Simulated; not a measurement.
# AsH2 (doublet): inputs that go wrong

2 inputs are run for AsH2 (doublet) as typed; the log has to tell whether the result can be used and what must change.

Program: an electronic-structure code, Gaussian basis. Level of theory: the settings change from run to run. These are calculated values, not measurements.

13 further runs of the same task are left out: 4 that didn't finish, 9 set aside as unsound or not needed. Runs told in other sessions of the task aren't counted.

### 1 The system

The geometry is a PBE0/def2-TZVP stationary point (not a proven minimum). No spin-orbit coupling is included. The filled d shell of As may be among the frozen orbitals whatever the setting's name suggests.

3 atoms, charge 0, spin multiplicity 2.

Atoms are counted from 1 here; the program's logs count them from 0.

Bond lengths: As1–H2 1.526 Å, As1–H3 1.526 Å. Angles: H2–As1–H3 90.7°.

### 2 Attempt 1

Contents of in.yaml:

```yaml
crystal:
  periodic: [false, false, false]
  atoms:
    - {symbol: As, position_ang: [0.000000, -0.028104, 0.000000]}
    - {symbol: H, position_ang: [0.000000, 1.044500, -1.085896]}
    - {symbol: H, position_ang: [0.000000, 1.044492, 1.085904]}
basis:
  gaussian: {orbitals: "6-31G*"}
magnetization: {spin_polarized: false, initial_magnetization: 1}
correlation: {method: sc_nevpt2, electrons: all}
```

Started as:

```console
$ dft run in.yaml --threads 1 --pin off --events-out ev --progress --plain --max-ram 2393MiB
```

The program printed:

```text
Error: this correlation method needs an active space: name one as the reference
```

It took 0.03 s on 1 thread of Arm Neoverse V1, shared host.

What is wrong: The run was refused. This method needs an active space and has none. To mend it, add an active_space block.

### 3 Attempt 2

Contents of in.yaml:

```yaml
crystal:
  periodic: [false, false, false]
  atoms:
    - {symbol: As, position_ang: [0.000000, -0.028104, 0.000000]}
    - {symbol: H, position_ang: [0.000000, 1.044500, -1.085896]}
    - {symbol: H, position_ang: [0.000000, 1.044492, 1.085904]}
basis:
  gaussian: {orbitals: cc-pVDZ}
correlation: {method: sc_nevpt2, electrons: outside_noble_gas, active_space: {window: {electrons: 3, orbitals: 3}}}
magnetization: {spin_polarized: true, initial_magnetization: 1}
```

Same command.

The program printed:

```text
Error: invalid value for `correlation.active_space`: it starts from restricted Hartree–Fock orbitals; set hamiltonian.xc: hf without magnetization.spin_polarized
```

Run time: 0.03 s. Hardware: 1 thread of Arm Neoverse V1, shared host.

Diagnosis: The run was refused. An active space is asked on unrestricted orbitals. To mend it, drop spin_polarized: true.

### 4 Summary

| attempt | level | ended | cause | time |
| --- | --- | --- | --- | --- |
| 1 | 'sc_nevpt2'/6-31G* | refused | this method needs an active space and has none | 0.03 s |
| 2 | NEVPT2(3,3)/cc-pVDZ | refused | an active space is asked on unrestricted orbitals | 0.03 s |

2 refused.
